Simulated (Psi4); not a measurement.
# UCAM-B3LYP/6-31G(d) (spherical functions) run of C2H6Ga (SMILES C[Ga]C)

Aim: the vertical ionisation energy of C2H6Ga at UCAM-B3LYP/6-31G* (spherical functions), from 2 runs. 

The results are computed with Psi4 1.11.

## 1. Starting point

C2H6Ga has 9 atoms, charge 0, and is taken as a doublet. As SMILES, `C[Ga]C`. The shape is that of a PBE0-D4/def2-TZVP optimisation.

Bond lengths: C1–Ga2 1.998 Å, Ga2–C3 1.998 Å, C1–H4 1.095 Å, C1–H5 1.095 Å, C1–H6 1.089 Å, C3–H7 1.089 Å, C3–H8 1.095 Å, C3–H9 1.095 Å. Some angles: C1–Ga2–C3 118.1°, Ga2–C1–H4 108.6°, Ga2–C1–H5 108.9°, Ga2–C1–H6 113.3°, Ga2–C3–H7 113.3°, Ga2–C3–H8 108.8°, Ga2–C3–H9 108.7°, H4–C1–H5 107.9°, H4–C1–H6 109.0°, H5–C1–H6 109.1°.

## 2. Energy and forces at UCAM-B3LYP/6-31G(d) (spherical functions)

Contents of calc.py:

```python
import psi4

psi4.set_memory(2200000000)
psi4.set_num_threads(1)
psi4.set_output_file('output.dat', False)

molecule = psi4.geometry("""
0 2
C     -1.246620     1.163020     0.175280
Ga     0.456630     0.385560     0.873010
C      1.273950    -1.139610    -0.126050
H     -2.014290     0.382510     0.177460
H     -1.092470     1.479700    -0.861100
H     -1.602690     2.011340     0.758180
H      2.201980    -1.496820     0.318200
H      1.469380    -0.822030    -1.155250
H      0.554120    -1.963680    -0.159730
symmetry c1
no_reorient
no_com
""")

psi4.set_options({
    'basis': '6-31G*',
    'reference': 'uks',
    'puream': True,
    'e_convergence': 1e-09,
    'd_convergence': 1e-08,
    'scf_type': 'pk',
    'dft_radial_points': 99,
    'dft_spherical_points': 590,
    'maxiter': 100,
})

energy_value, wavefunction = psi4.gradient('CAM-B3LYP', molecule=molecule, return_wfn=True)
psi4.oeprop(wavefunction, 'MULLIKEN_CHARGES', 'QUADRUPOLE', 'MAYER_INDICES', title='CAM-B3LYP')
print('gradient / Eh bohr^-1')
print(energy_value.np.round(6))
print(f'energy = {wavefunction.energy():.10f} Eh')
```

Launch:

```bash
$ python calc.py
```

output.dat:

```text
[...]
  Running in c1 symmetry.
[...]
  Nuclear repulsion =  167.444230096275078
[...]
  Multiplicity = 2
[...]
  Nalpha       = 25
  Nbeta        = 24
[...]
    Number of basis functions: 72
[...]
   @UKS iter   1: -2002.53223789193180   -2.27775e+00   4.08440e-02 ADIIS/DIIS
[...]
   @UKS iter  13: -2004.41959636382194   -2.95586e-12   7.21878e-09 DIIS
[...]
   @S^2 Observed:                7.525102430E-01
[...]
    Orbital Energies [Eh]
    ---------------------
    Alpha Occupied:
       1A   -372.602206     2A    -45.990968     3A    -40.749515
       4A    -40.747255     5A    -40.745585     6A    -10.227590
       7A    -10.227576     8A     -5.569876     9A     -3.858989
      10A     -3.851680    11A     -3.846807    12A     -0.891812
      13A     -0.888334    14A     -0.885802    15A     -0.884819
      16A     -0.881091    17A     -0.759414    18A     -0.745002
      19A     -0.466775    20A     -0.461460    21A     -0.455677
      22A     -0.452356    23A     -0.451602    24A     -0.329983
      25A     -0.219799
    Alpha Virtual:
[...]
  @UKS Final Energy: -2004.41959636382194
   => Energetics <=
    Nuclear Repulsion Energy =            167.4442300962750778
    One-Electron Energy =               -3122.8867745652441954
    Two-Electron Energy =                1018.9323227890158705
    DFT Exchange-Correlation Energy =     -67.9093746838687764
    Empirical Dispersion Energy =           0.0000000000000000
    VV10 Nonlocal Energy =                  0.0000000000000000
    Total Energy =                      -2004.4195963638219382
[...]
  -Total Gradient:
     Atom            X                  Y                   Z
    ------   -----------------  -----------------  -----------------
       1       -0.000745428244     0.000749150609     0.000069450715
       2       -0.000134155593    -0.000121518244    -0.000213616888
       3        0.000790519792    -0.000694476573    -0.000089698626
       4        0.000763558414     0.000572130561    -0.000104964178
       5       -0.000083313949    -0.000464824983     0.000850669323
       6        0.000189971122    -0.000845200195    -0.000713637874
       7       -0.000921882171     0.000216307728    -0.000601229602
       8       -0.000354439864    -0.000234374902     0.000862296197
       9        0.000497875440     0.000825009967    -0.000054279165
[...]
 Multipole Moments:
 ------------------------------------------------------------------------------------
     Multipole            Electronic (a.u.)      Nuclear  (a.u.)        Total (a.u.)
 ------------------------------------------------------------------------------------
 L = 1.  Multiply by 2.5417464519 to convert [e a0] to [Debye]
 Dipole X            :        -26.2698202           26.1453814           -0.1244388
 Dipole Y            :        -22.1843974           22.0792577           -0.1051397
 Dipole Z            :        -50.1951264           49.9576502           -0.2374762
 Magnitude           :                                                    0.2879832
 L = 2.  Multiply by 1.3450342976 to convert [e a0^2] to [Debye ang]
 Quadrupole XX       :       -168.5680393          145.2002546          -23.3677847
 Quadrupole XY       :         83.3090509          -82.6866481            0.6224029
[...]
  Mulliken Charges: (a.u.)
   Center  Symbol    Alpha    Beta     Spin     Total
       1     C     3.34677  3.21619  0.13058 -0.56296
       2    GA    15.80227 15.06477  0.73751  0.13296
       3     C     3.34677  3.21617  0.13060 -0.56295
       4     H     0.42005  0.41718  0.00287  0.16277
       5     H     0.42054  0.41656  0.00398  0.16290
       6     H     0.41151  0.41769 -0.00619  0.17080
       7     H     0.41150  0.41769 -0.00619  0.17080
       8     H     0.42039  0.41683  0.00356  0.16278
       9     H     0.42020  0.41692  0.00329  0.16288
   Total alpha = 25.00000, Total beta = 24.00000, Total charge =  0.00000
[...]
```

Standard output:

```text
gradient / Eh bohr^-1
[[-7.45e-04  7.49e-04  6.90e-05]
 [-1.34e-04 -1.22e-04 -2.14e-04]
 [ 7.91e-04 -6.94e-04 -9.00e-05]
 [ 7.64e-04  5.72e-04 -1.05e-04]
 [-8.30e-05 -4.65e-04  8.51e-04]
 [ 1.90e-04 -8.45e-04 -7.14e-04]
 [-9.22e-04  2.16e-04 -6.01e-04]
 [-3.54e-04 -2.34e-04  8.62e-04]
 [ 4.98e-04  8.25e-04 -5.40e-05]]
energy = -2004.4195963638 Eh
```

Run time: 53 s. Hardware: 1 thread of AMD EPYC 7R43 (Zen 3), shared host; peak memory 1.1 GiB.

## 3. The singlet cation

Contents of calc.inp:

```
memory 2200 MB

molecule mol {
  1 1
  C     -1.246620     1.163020     0.175280
  Ga     0.456630     0.385560     0.873010
  C      1.273950    -1.139610    -0.126050
  H     -2.014290     0.382510     0.177460
  H     -1.092470     1.479700    -0.861100
  H     -1.602690     2.011340     0.758180
  H      2.201980    -1.496820     0.318200
  H      1.469380    -0.822030    -1.155250
  H      0.554120    -1.963680    -0.159730
  units angstrom
  symmetry c1
  no_reorient
  no_com
}

set {
  basis 6-31G*
  reference rks
  puream true
  e_convergence 1e-09
  d_convergence 1e-08
  scf_type pk
  dft_radial_points 99
  dft_spherical_points 590
}

e_tot, wfn = gradient("cam-b3lyp", return_wfn=True)
oeprop(wfn, "LOWDIN_CHARGES", "MAYER_INDICES", "MULLIKEN_CHARGES", title="CAM-B3LYP")
```

Launch:

```bash
$ psi4 calc.inp calc.out -n 1
```

calc.out, shortened:

```text
[...]
  Running in c1 symmetry.
[...]
  Nuclear repulsion =  167.444230096275078
[...]
  Multiplicity = 1
[...]
  Nalpha       = 24
  Nbeta        = 24
[...]
    Number of basis functions: 72
[...]
   @RKS iter   1: -2002.45888792924870   -2.20440e+00   4.01901e-02 DIIS/ADIIS
[...]
   @RKS iter  12: -2004.16131297257402   -2.04636e-12   4.39586e-09 DIIS
[...]
  @RKS Final Energy: -2004.16131297257402
   => Energetics <=
    Nuclear Repulsion Energy =            167.4442300962750778
    One-Electron Energy =               -3110.4074252319301195
    Two-Electron Energy =                1006.5363782073067114
    DFT Exchange-Correlation Energy =     -67.7344960442258071
    Empirical Dispersion Energy =           0.0000000000000000
    VV10 Nonlocal Energy =                  0.0000000000000000
    Total Energy =                      -2004.1613129725740237
[...]
 Multipole Moments:
 ------------------------------------------------------------------------------------
     Multipole            Electronic (a.u.)      Nuclear  (a.u.)        Total (a.u.)
 ------------------------------------------------------------------------------------
 L = 1.  Multiply by 2.5417464519 to convert [e a0] to [Debye]
 Dipole X            :        -25.4677863           26.1453814            0.6775951
 Dipole Y            :        -21.5075983           22.0792577            0.5716594
 Dipole Z            :        -48.6583336           49.9576502            1.2993166
 Magnitude           :                                                    1.5729441
[...]
  -Total Gradient:
     Atom            X                  Y                   Z
    ------   -----------------  -----------------  -----------------
       1        0.001710056649    -0.016421679264    -0.018319523760
       2        0.023832508518     0.020071893222     0.045984471074
       3       -0.018906081982     0.002033671190    -0.015657129432
       4       -0.004914270993     0.005367130004    -0.005474940863
       5       -0.009771611988     0.000571095642    -0.000795236881
       6        0.002936409860    -0.001231980150     0.001358555432
       7       -0.001275310699     0.002633909668     0.001858231268
       8        0.001097918153    -0.009230619798    -0.002188851740
       9        0.005293024135    -0.003791263973    -0.006760701054
[...]
  Mulliken Charges: (a.u.)
   Center  Symbol    Alpha    Beta     Spin     Total
[...]
```

Run time: 35 s. Hardware: 1 thread of AMD EPYC 7R43 (Zen 3), shared host; peak memory 1.1 GiB.

## 4. Results

Level: UCAM-B3LYP/6-31G* (spherical functions).

| quantity | value |
| --- | --- |
| doublet C2H6Ga: total energy | -2004.41960 Eh |
| doublet C2H6Ga: dipole moment | 0.73 D |
| doublet C2H6Ga: HOMO energy (highest over α and β) | -5.98 eV |
| doublet C2H6Ga: LUMO energy (lowest over α and β) | -0.91 eV |
| doublet C2H6Ga: ⟨S²⟩ | 0.753 |
| doublet C2H6Ga: largest force on an atom | 0.058 eV/Å |
| singlet cation: total energy | -2004.16131 Eh |
| singlet cation: HOMO energy | -14.86 eV |
| singlet cation: LUMO energy | -8.04 eV |
| singlet cation: HOMO–LUMO gap | 6.82 eV |
| singlet cation: largest force on an atom | 2.856 eV/Å |
| vertical ionisation energy (to the singlet cation) | 7.028 eV |

Removing an electron at fixed nuclei costs 7.03 eV (162 kcal/mol). 
